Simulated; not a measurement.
# CmBi (rocksalt): a single-point run

Wanted: a converged single-point run for CmBi (rocksalt), and a check of what comes out. The structure is shown as the input types it.

Computed with an electronic-structure code (DFT r2SCAN, scalar-relativistic, plane waves, PAW, unless a step's input says otherwise).

3 further runs of the same task are left out: 1 that didn't finish, 2 set aside as unsound or not needed.

## (1) The system as given

Symmetry: Fm-3m, No. 225, cubic system. Conventional cell: a = 6.446 Å, b = 6.446 Å, c = 6.446 Å, α = 90.00°, β = 90.00°, γ = 90.00°. Cm (site symmetry m-3m) has 6 Bi at 3.22 Å as nearest neighbours. Around Bi (site symmetry m-3m) lie 6 Cm at 3.22 Å.

Coordinates:

```
CELL_PARAMETERS angstrom
0.00000 3.22292 3.22292
3.22292 0.00000 3.22292
3.22292 3.22292 0.00000
ATOMIC_POSITIONS crystal
Cm 0.50000 0.50000 0.50000
Bi 0.00000 0.00000 0.00000
```

## (2) The calculation

Contents of input.yaml:

```yaml
crystal:
  lattice:
    - [0.0, 3.222917702, 3.222917702]
    - [3.222917702, 0.0, 3.222917702]
    - [3.222917702, 3.222917702, 0.0]
  atoms:
    - { symbol: Cm, position: [0.5, 0.5, 0.5], spin: 7.0 }
    - { symbol: Bi, position: [0.0, 0.0, 0.0] }
basis:
  ecutwfc: 500
  ecutrho_ratio: 4
kpoints:
  mp_grid: { grid: [1, 1, 1] }
hamiltonian:
  xc: r2scan
scf:
  occupations: { method: gaussian, width: 0.05 }
  max_iter: 80
output:
  forces: true
  stress: true
magnetization:
  spin_polarized: true
```

Run with:

```bash
> dft run input.yaml --threads 2 --pin off --max-ram 2662MiB --backend cpu --events-out ev --progress --plain --runs-dir out
```

The log of the run:

```text
Warning: RAYON_NUM_THREADS=2 ignored (pool sized by the plan → 2); use --threads N
Engine: dft, aarch64-unknown-linux-gnu
Pseudopotentials: kind: paw
Pseudopotential: Cm, paw, valence charge 18, recommended cutoff 500 eV (meta_gga), Cm.paw
Pseudopotential: Bi, paw, valence charge 15, recommended cutoff 500 eV (meta_gga), Bi.paw
Functional definition: r2SCAN
  parameter k0 = 0.174
  parameter k1 = 0.065
  parameter a1 = 4.9479
  exchange = r2scan_x(k0 = k0, k1 = k1, a1 = a1)
  correlation = r2scan_c
Crystal: 2 atoms, lattice volume = 66.954 Å³
Basis set: ecut = 500 eV, 1687 PW (Γ), exchange–correlation on 144×144×144 points (64 copies of the dense FFT grid, shifted against one another)
Bands: 24, of which v1, the nominal top of the filled ones, is band 17 counted from 1 (16 counted from 0)
Symmetry: 48 space group operations
Space group: Fm-3m (ITA 225), of the structure as read, at distance tolerance 4.1e-5 Å
Magnetic group: BNS 225.116 (UNI 1618), of the structure as read, at distance tolerance 4.1e-5 Å
k-points: 1
Non-local potential: Cm, projectors of the file, l = 0: 3, l = 1: 2, l = 2: 2, l = 3: 3
Non-local potential: Bi, projectors of the file, l = 0: 2, l = 1: 2, l = 2: 2, l = 3: 2
PAW form: soft (Blöchl's): semilocal exchange-correlation on the pseudo side does not see the compensation charge
PAW frozen core: Cm, regenerated for the run's functional (the file was generated under x = pbe(κ = 0.804, μ = 0.2195149727645171), c = pbe(β = 0.06672455060314922))
PAW frozen core: Bi, regenerated for the run's functional (the file was generated under x = pbe(κ = 0.804, μ = 0.2195149727645171), c = pbe(β = 0.06672455060314922))
PAW one-centre angular grid: Cm, 2702 points (default); XC on 160 Gauss nodes
PAW one-centre angular grid: Bi, 590 points (default); XC on 160 Gauss nodes
Initial density: superposition of atomic densities (chi_scale 0.1, normalization cell)
Starting moments: Σ|m| = 7 μB on 1 of 2 sites
Initial wavefunctions: pseudopotential atomic-orbital guess
Functional: x = r2scan, c = r2scan; τ floored in thin density (d = 2e-4 eV/Å³)
SCF iter   1: F=—  HF=-28598.582070 eV  |F-HF|=—  |Δ(HF+E_count)|=         —  Δρ=2.79e-2 (↑2.06e-2 ↓2.79e-2)  dr2=1.50e0  dr2_τ=1.56e-2  dr2_m=1.59e-1  M=7.000 μB ∫|m|=7.717 μB  β_m=1.00  ethr=3.10e-3  ⟨swp⟩=5.5  Hψ=187  notcnv=0
Mixer restart at iter 1: flushing history
preconditioner: auto → Kerker (q_TF=auto, 2.425 Å⁻¹)  [metal: Δε(μ)=0.009 eV  Ē_g=15.183 eV  σ=0.050 eV  W_gap=0.10  n_scr=14 (ndim 8)  ℏωp=25.3 eV  f_vac=0.000  D(μ)=67.11/eV (n_scr^D=2732)]
spin=Collinear: Kerker preconditioning applied to the charge; magnetization (m = ρ↑ − ρ↓) channel mixes plain (no charge-response kernel on spin).
SCF iter   2: F=—  HF=-28600.334456 eV  |F-HF|=—  |Δ(HF+E_count)|=    1.75e0  Δρ=4.09e-2 (↑4.09e-2 ↓1.56e-2)  dr2=1.32e0  dr2_τ=3.24e-2  dr2_m=3.88e-1  M=7.000 μB ∫|m|=9.768 μB  β_m=1.00  ethr=3.10e-3  ⟨swp⟩=2.0  Hψ=83  notcnv=0  defer=4  κ⁻¹=1.0e0(r=1)
preconditioner: auto → none  [insulator: Δε(μ)=0.587 eV  Ē_g=15.213 eV  σ=0.050 eV  W_gap=1.00  n_scr=14 (ndim 8)  ℏωp=25.3 eV  f_vac=0.000  D(μ)=0.00/eV (n_scr^D=0)  ε∞_Penn≈3.8]
SCF iter   3: F=—  HF=-28601.101340 eV  |F-HF|=—  |Δ(HF+E_count)|=   7.67e-1  Δρ=2.81e-2 (↑2.81e-2 ↓9.36e-3)  dr2=9.74e-1  dr2_τ=9.15e-3  dr2_m=1.20e-1  M=7.000 μB ∫|m|=10.078 μB  β_m=1.00  ethr=3.10e-3  ⟨swp⟩=2.5  Hψ=73  notcnv=0  defer=4  κ⁻¹=2.8e-2(r=2)
SCF iter   4: F=—  HF=-28601.425181 eV  |F-HF|=—  |Δ(HF+E_count)|=   3.24e-1  Δρ=1.99e-2 (↑1.99e-2 ↓5.35e-3)  dr2=5.81e-1  dr2_τ=4.37e-3  dr2_m=4.71e-2  M=7.000 μB ∫|m|=10.300 μB  β_m=1.00  ethr=2.95e-3  ⟨swp⟩=2.0  Hψ=67  notcnv=0  defer=4  κ⁻¹=7.2e-3(r=3)
SCF iter   5: F=—  HF=-28601.466157 eV  |F-HF|=—  |Δ(HF+E_count)|=   4.10e-2  Δρ=1.42e-2 (↑1.42e-2 ↓3.42e-3)  dr2=2.93e-1  dr2_τ=1.87e-3  dr2_m=2.78e-2  M=7.000 μB ∫|m|=10.411 μB  β_m=1.00  ethr=1.76e-3  ⟨swp⟩=2.0  Hψ=59  notcnv=0  defer=4  κ⁻¹=6.5e-4(r=4)
SCF iter   6: F=—  HF=-28601.492277 eV  |F-HF|=—  |Δ(HF+E_count)|=         —  Δρ=9.24e-3 (↑9.24e-3 ↓1.01e-3)  dr2=1.29e-1  dr2_τ=9.90e-4  dr2_m=1.22e-2  M=7.000 μB ∫|m|=10.500 μB  β_m=1.00  ethr=8.87e-4  ⟨swp⟩=2.0  Hψ=59  notcnv=0  defer=4
Mixer restart at iter 6: flushing history
SCF iter   7: F=—  HF=-28601.492338 eV  |F-HF|=—  |Δ(HF+E_count)|=   6.09e-5  Δρ=3.80e-3 (↑3.80e-3 ↓3.36e-3)  dr2=3.76e-2  dr2_τ=1.66e-4  dr2_m=8.52e-4  M=7.000 μB ∫|m|=10.592 μB  β_m=1.00  ethr=3.90e-4  ⟨swp⟩=2.0  Hψ=81  notcnv=0  defer=4  κ⁻¹=1.0e0(r=1)
SCF iter   8: F=—  HF=-28601.483465 eV  |F-HF|=—  |Δ(HF+E_count)|=   8.87e-3  Δρ=2.31e-3 (↑1.39e-3 ↓2.31e-3)  dr2=7.89e-3  dr2_τ=6.45e-5  dr2_m=2.87e-4  M=7.000 μB ∫|m|=10.638 μB  β_m=1.00  ethr=1.14e-4  ⟨swp⟩=2.0  Hψ=73  notcnv=0  defer=4  κ⁻¹=8.2e-2(r=2)
SCF iter   9: F=—  HF=-28601.485559 eV  |F-HF|=—  |Δ(HF+E_count)|=   2.09e-3  Δρ=5.78e-4 (↑5.44e-4 ↓5.78e-4)  dr2=8.19e-4  dr2_τ=5.24e-6  dr2_m=1.03e-5  M=7.000 μB ∫|m|=10.653 μB  β_m=1.00  ethr=2.39e-5  ⟨swp⟩=2.5  Hψ=91  notcnv=0  defer=4  κ⁻¹=8.3e-3(r=3)
SCF iter  10: F=—  HF=-28601.487742 eV  |F-HF|=—  |Δ(HF+E_count)|=   2.18e-3  Δρ=3.32e-4 (↑2.89e-4 ↓3.32e-4)  dr2=2.17e-4  dr2_τ=1.97e-6  dr2_m=5.57e-6  M=7.000 μB ∫|m|=10.660 μB  β_m=1.00  ethr=2.48e-6  ⟨swp⟩=2.0  Hψ=74  notcnv=0  defer=4  κ⁻¹=1.1e-3(r=4)
SCF iter  11: F=—  HF=-28601.489311 eV  |F-HF|=—  |Δ(HF+E_count)|=   1.57e-3  Δρ=2.44e-4 (↑1.67e-4 ↓2.44e-4)  dr2=7.58e-5  dr2_τ=3.81e-7  dr2_m=1.71e-6  M=7.000 μB ∫|m|=10.666 μB  β_m=1.00  ethr=6.56e-7  ⟨swp⟩=2.0  Hψ=75  notcnv=0  defer=4  κ⁻¹=1.2e-4(r=5)
SCF iter  12: F=—  HF=-28601.490056 eV  |F-HF|=—  |Δ(HF+E_count)|=   7.45e-4  Δρ=1.24e-4 (↑9.95e-5 ↓1.24e-4)  dr2=1.71e-5  dr2_τ=1.18e-7  dr2_m=4.72e-7  M=7.000 μB ∫|m|=10.670 μB  β_m=1.00  ethr=2.30e-7  ⟨swp⟩=2.0  Hψ=75  notcnv=0  defer=4  κ⁻¹=3.2e-5(r=6)
SCF iter  13: F=—  HF=-28601.490275 eV  |F-HF|=—  |Δ(HF+E_count)|=   2.19e-4  Δρ=5.92e-5 (↑5.86e-5 ↓5.92e-5)  dr2=4.16e-6  dr2_τ=2.85e-8  dr2_m=5.62e-8  M=7.000 μB ∫|m|=10.672 μB  β_m=1.00  ethr=5.20e-8  ⟨swp⟩=2.0  Hψ=81  notcnv=0  defer=4  κ⁻¹=8.0e-6(r=7)
SCF iter  14: F=—  HF=-28608.013417 eV  |F-HF|=—  |Δ(HF+E_count)|=         —  Δρ=7.14e-2 (↑7.14e-2 ↓6.78e-2)  dr2=4.73e-2  dr2_τ=9.85e-2  dr2_m=2.95e0  M=13.000 μB ∫|m|=13.000 μB  β_m=1.00  ethr=1.26e-8  ⟨swp⟩=2.5  Hψ=88  notcnv=0  defer=4
Mixer restart at iter 14: flushing history
SCF iter  15: F=—  HF=-28599.666609 eV  |F-HF|=—  |Δ(HF+E_count)|=    8.35e0  Δρ=9.72e-3 (↑9.72e-3 ↓5.95e-3)  dr2=4.34e-2  dr2_τ=4.71e-4  dr2_m=3.25e-2  M=13.000 μB ∫|m|=13.000 μB  β_m=1.00  ethr=1.52e-4  ⟨swp⟩=4.5  Hψ=133  notcnv=0  defer=4
SCF iter  16: F=—  HF=-28599.682402 eV  |F-HF|=—  |Δ(HF+E_count)|=   1.58e-2  Δρ=2.16e-3 (↑2.16e-3 ↓1.97e-3)  dr2=9.69e-3  dr2_τ=9.81e-5  dr2_m=8.65e-4  M=13.000 μB ∫|m|=13.000 μB  β_m=1.00  ethr=1.32e-4  ⟨swp⟩=2.5  Hψ=104  notcnv=0  defer=3  κ⁻¹=1.0e0(r=1)
SCF iter  17: F=—  HF=-28599.687176 eV  |F-HF|=—  |Δ(HF+E_count)|=         —  Δρ=1.09e-3 (↑1.09e-3 ↓1.09e-3)  dr2=2.95e-3  dr2_τ=3.45e-5  dr2_m=3.59e-5  M=13.000 μB ∫|m|=13.000 μB  ethr=2.94e-5  ⟨swp⟩=2.0  Hψ=85  notcnv=0  defer=3
Mixer restart at iter 17: flushing history
SCF iter  18: F=—  HF=-28601.490345 eV  |F-HF|=—  |Δ(HF+E_count)|=         —  Δρ=2.17e-5 (↑2.17e-5 ↓1.89e-5)  dr2=9.01e-7  dr2_τ=4.14e-9  dr2_m=1.65e-8  M=7.000 μB ∫|m|=10.674 μB  β_m=1.00  ethr=1.26e-8  ⟨swp⟩=3.5  Hψ=118  notcnv=0  defer=4
SCF iter  19: F=—  HF=-28601.490347 eV  |F-HF|=—  |Δ(HF+E_count)|=   1.64e-6  Δρ=1.50e-5 (↑1.11e-5 ↓1.50e-5)  dr2=2.86e-7  dr2_τ=2.61e-9  dr2_m=6.98e-9  M=7.000 μB ∫|m|=10.674 μB  β_m=1.00  ethr=2.73e-9  ⟨swp⟩=2.0  Hψ=70  notcnv=0  defer=4  κ⁻¹=1.0e0(r=1)
SCF iter  20: F=—  HF=-28601.490349 eV  |F-HF|=—  |Δ(HF+E_count)|=   1.73e-6  Δρ=9.34e-6 (↑9.34e-6 ↓8.34e-6)  dr2=1.55e-7  dr2_τ=4.68e-10  dr2_m=3.25e-10  M=7.000 μB ∫|m|=10.674 μB  β_m=1.00  ethr=8.67e-10  ⟨swp⟩=2.0  Hψ=69  notcnv=0  defer=4  κ⁻¹=1.1e-1(r=2)
SCF iter  21: F=—  HF=-28601.490350 eV  |F-HF|=—  |Δ(HF+E_count)|=   1.28e-6  Δρ=4.27e-6 (↑4.27e-6 ↓3.48e-6)  dr2=3.03e-8  dr2_τ=8.08e-11  dr2_m=1.88e-10  M=7.000 μB ∫|m|=10.674 μB  β_m=1.00  ethr=4.68e-10  ⟨swp⟩=2.0  Hψ=81  notcnv=0  defer=4  κ⁻¹=9.8e-3(r=3)
SCF iter  22: F=-28601.490350 eV  HF=-28601.490350 eV  |F-HF|=5.58e-8  |Δ(HF+E_count)|=   2.52e-7  Δρ=4.83e-6 (↑4.20e-6 ↓4.83e-6)  dr2=7.20e-8  dr2_τ=1.02e-10  dr2_m=2.33e-10  M=7.000 μB ∫|m|=10.674 μB  ethr=9.18e-11  ⟨swp⟩=2.0  Hψ=158  notcnv=0
SCF 1 converged in 22 iterations: F = -28601.490350 eV  dr2 = 7.20e-8
this state was not tested for a lower state beside it, because the mixer in use, unlike msr1, does not test its closes by its own steps (another_mixer; see scf.mixing.algorithm and scf.lower_state_search)
SCF converged after 22 iterations
Magnetization: 7.0000 μB (20.0000 up, 13.0000 down)
Absolute magnetization: 10.7158 μB (∫|ρ↑−ρ↓|, with the PAW one-centre terms)
Spin contamination: 2.1148 ħ² per cell (⟨S²⟩ above its minimum at these occupations)
Per-site moments (μB) at R_I (Å): [(7.5329734159411155, 1.3294535520750002), (-1.4979793399021308, 1.3294535520750002)]
Free energy (F): -28601.490350 eV
Harris-Foulkes:  -28601.490350 eV  (|F-HF|=5.58e-8)
Internal energy: -28601.490350 eV  (E = F + TS)
E sigma→0 (E₀):  -28601.490350 eV
Fermi energy:    12.691688 eV
--- Per-component energies (eV) ---
  E_band       = -113.030684
  E_kinetic    = 677.576863
  E_local      = -3450.340672  (includes V_loc(G=0)·N_el)
  E_nonlocal   = 1330.881880
  E_hartree    = 1223.173499
  E_xc         = -308.389786
  E_vxc        = -370.149150  (∫ρ·V_xc dr)
  E_paw        = -24607.266804  (= ΣΔE_a)
  E_vpaw       = -772.159816  (= ΣTr[D̂ρ^β])
  E_aug_tail   = -0.000249  (compensation charges beyond the density's cutoff)
  E_vtau       = 24.804046  (kinetic-family band-sum trace: ∫τ·v_τ [+ j·A + Jᵃ·Aᵃ] dr)
  E_ewald      = -3468.809296
  E_core_change = 1.684215  (= ΣΔE_core)
  E_smearing   = -0.000000  (= −TS)
  E_closure    = 0.000000  (closes the sum)
  Σ components = -28601.490350   (vs F -28601.490350, Δ=0.00e0)
--- Forces (eV/Å), atoms counted from 1 ---
  atom   1  Cm     0.00000000    -0.00000000     0.00000000
  atom   2  Bi     0.00000000    -0.00000000    -0.00000000
  max |Σ_I F_I| component: 2.41e-25 eV/Å
--- Stress (GPa, compression-positive) ---
        6.901973      -0.000000       0.000000
       -0.000000       6.901973       0.000000
        0.000000       0.000000       6.901973
  P = ⅓ Tr σ = 6.9020 GPa (69.020 kbar)
```

Caution: an open 5f shell can settle in several states, and this one may not be the lowest; without spin-orbit coupling the 5f moments are spin alone, and levels and order of states can change in kind.

Wall time 3 s (2 threads of an Arm CPU, shared host); peak memory 0.51 GiB.

## (3) Checking the result

The program finished normally, with warnings (stability check not made). That alone doesn't make the input a sound one.

Look at the input: kpoints.mp_grid.grid is [1, 1, 1]. The zone is sampled at a single point, which suits only large cells or molecules.

To check: set kpoints.mp_grid.grid to [10, 10, 10].

## (4) Second run, to compare

Other changes include starting moments or positions, scf.max_iter, output requests.

Contents of input.yaml:

```yaml
crystal:
  lattice:
    - [0.0, 3.222917702, 3.222917702]
    - [3.222917702, 0.0, 3.222917702]
    - [3.222917702, 3.222917702, 0.0]
  atoms:
    - { symbol: Cm, position: [0.5, 0.5, 0.5], spin: 7.6 }
    - { symbol: Bi, position: [0.0, 0.0, 0.0] }
basis:
  ecutwfc: 500
  ecutrho_ratio: 4
kpoints:
  mp_grid: { grid: [10, 10, 10] }
hamiltonian:
  xc: r2scan
scf:
  occupations: { method: gaussian, width: 0.05 }
output:
  forces: true
  stress: true
  eigenvalues: true
  populations: true
magnetization:
  spin_polarized: true
```

Run with:

```bash
> dft run input.yaml --threads 2 --pin off --max-ram 2662MiB --backend cpu --events-out ev --progress --plain --runs-dir out
```

The main lines of its log:

```text
[...]
Basis set: ecut = 500 eV, 1687 PW (Γ), exchange–correlation on 144×144×144 points (64 copies of the dense FFT grid, shifted against one another)
[...]
Magnetic group: BNS 225.116 (UNI 1618), of the structure as read, at distance tolerance 4.1e-5 Å
k-points: 47 of 1000
[...]
SCF iter   1: F=—  HF=-28612.203407 eV  |F-HF|=—  |Δ(HF+E_count)|=         —  Δρ=1.70e-2 (↑1.40e-2 ↓1.70e-2)  dr2=6.43e-1  dr2_τ=4.98e-3  dr2_m=6.12e-2  M=7.000 μB ∫|m|=7.233 μB  β_m=1.00  ethr=1.98e-3  ⟨swp⟩=1.0  Hψ=12670  notcnv=0
[...]
preconditioner: auto → Kerker (q_TF=auto, 2.425 Å⁻¹)  [metal: Δε(μ)=0.027 eV  Ē_g=16.433 eV  σ=0.050 eV  W_gap=0.28  n_scr=14 (ndim 8)  ℏωp=25.3 eV  f_vac=0.000  D(μ)=0.41/eV (n_scr^D=0)]
[...]
SCF iter   2: F=—  HF=-28612.372279 eV  |F-HF|=—  |Δ(HF+E_count)|=   1.69e-1  Δρ=1.03e-2 (↑9.58e-3 ↓1.03e-2)  dr2=4.49e-1  dr2_τ=1.32e-3  dr2_m=1.82e-3  M=7.000 μB ∫|m|=7.249 μB  β_m=1.00  ethr=1.95e-3  ⟨swp⟩=2.5  Hψ=3759  notcnv=0  κ⁻¹=1.0e0(r=1)
[...]
SCF iter  15: F=—  HF=-28612.382173 eV  |F-HF|=—  |Δ(HF+E_count)|=   2.12e-7  Δρ=2.93e-6 (↑2.93e-6 ↓2.02e-6)  dr2=7.58e-9  dr2_τ=1.24e-10  dr2_m=4.25e-10  M=7.000 μB ∫|m|=7.251 μB  β_m=1.00  ethr=3.72e-11  ⟨swp⟩=2.5  Hψ=3502  notcnv=0  defer=44  κ⁻¹=1.0e-6(r=8
SCF iter  16: F=-28612.382173 eV  HF=-28612.382173 eV  |F-HF|=1.49e-9  |Δ(HF+E_count)|=   2.11e-7  Δρ=1.42e-6 (↑1.42e-6 ↓9.55e-7)  dr2=2.85e-9  dr2_τ=1.91e-11  dr2_m=1.92e-10  M=7.000 μB ∫|m|=7.251 μB  ethr=2.30e-11  ⟨swp⟩=4.6  Hψ=8445  notcnv=0
[...]
SCF converged after 16 iterations
Magnetization: 7.0000 μB (20.0000 up, 13.0000 down)
[...]
Free energy (F): -28612.382173 eV
[...]
E sigma→0 (E₀):  -28612.381974 eV
[...]
Fermi energy:    12.130223 eV
[...]
  P = ⅓ Tr σ = 0.0000 GPa (0.000 kbar)
[...]
```

It took 18 s on 2 threads of an Arm CPU, shared host; peak memory 0.69 GiB.

| run | ending | energy change | pressure (GPa) | gap (eV) | abs. moment (μB) | force (eV/Å) | cycles | time |
| --- | --- | --- | --- | --- | --- | --- | --- | --- |
| first try | converged | +5.45 eV/atom | 6.9 | 0.53 | 10.72 | 0.00 | 22 | 3 s |
| second try | converged | 0 | 0.0 | 0.00 | 7.25 | 0.00 | 16 | 18 s |

## (5) Outcome

```
                           quantity                      value
                          first try   converged, 22 SCF cycles
                 fault in the input                one k-point
                         second try   converged, 16 SCF cycles
energy (zero set by the potentials)             -28612.3822 eV
                           pressure                   0.00 GPa
                    gap on the mesh  none (metal on this mesh)
                    absolute moment                    7.25 μB
                      largest force                 0.000 eV/Å
```

In words: Both runs converge, but the first lies +5.45 eV/atom from the second; on mending, the pressure goes from 6.9 to 0.0 GPa, the gap on the mesh closes (it was 0.53 eV), the absolute moment goes from 10.72 to 7.25 μB. The second, on usual settings, is the one to trust of the two, though its own convergence isn't tested here.

The gaps are Kohn-Sham values of a semilocal functional, not quasiparticle or optical gaps. Such gaps usually fall short of the measured ones; spin-orbit coupling, left out here, narrows gaps with Bi, so the two errors partly cancel.
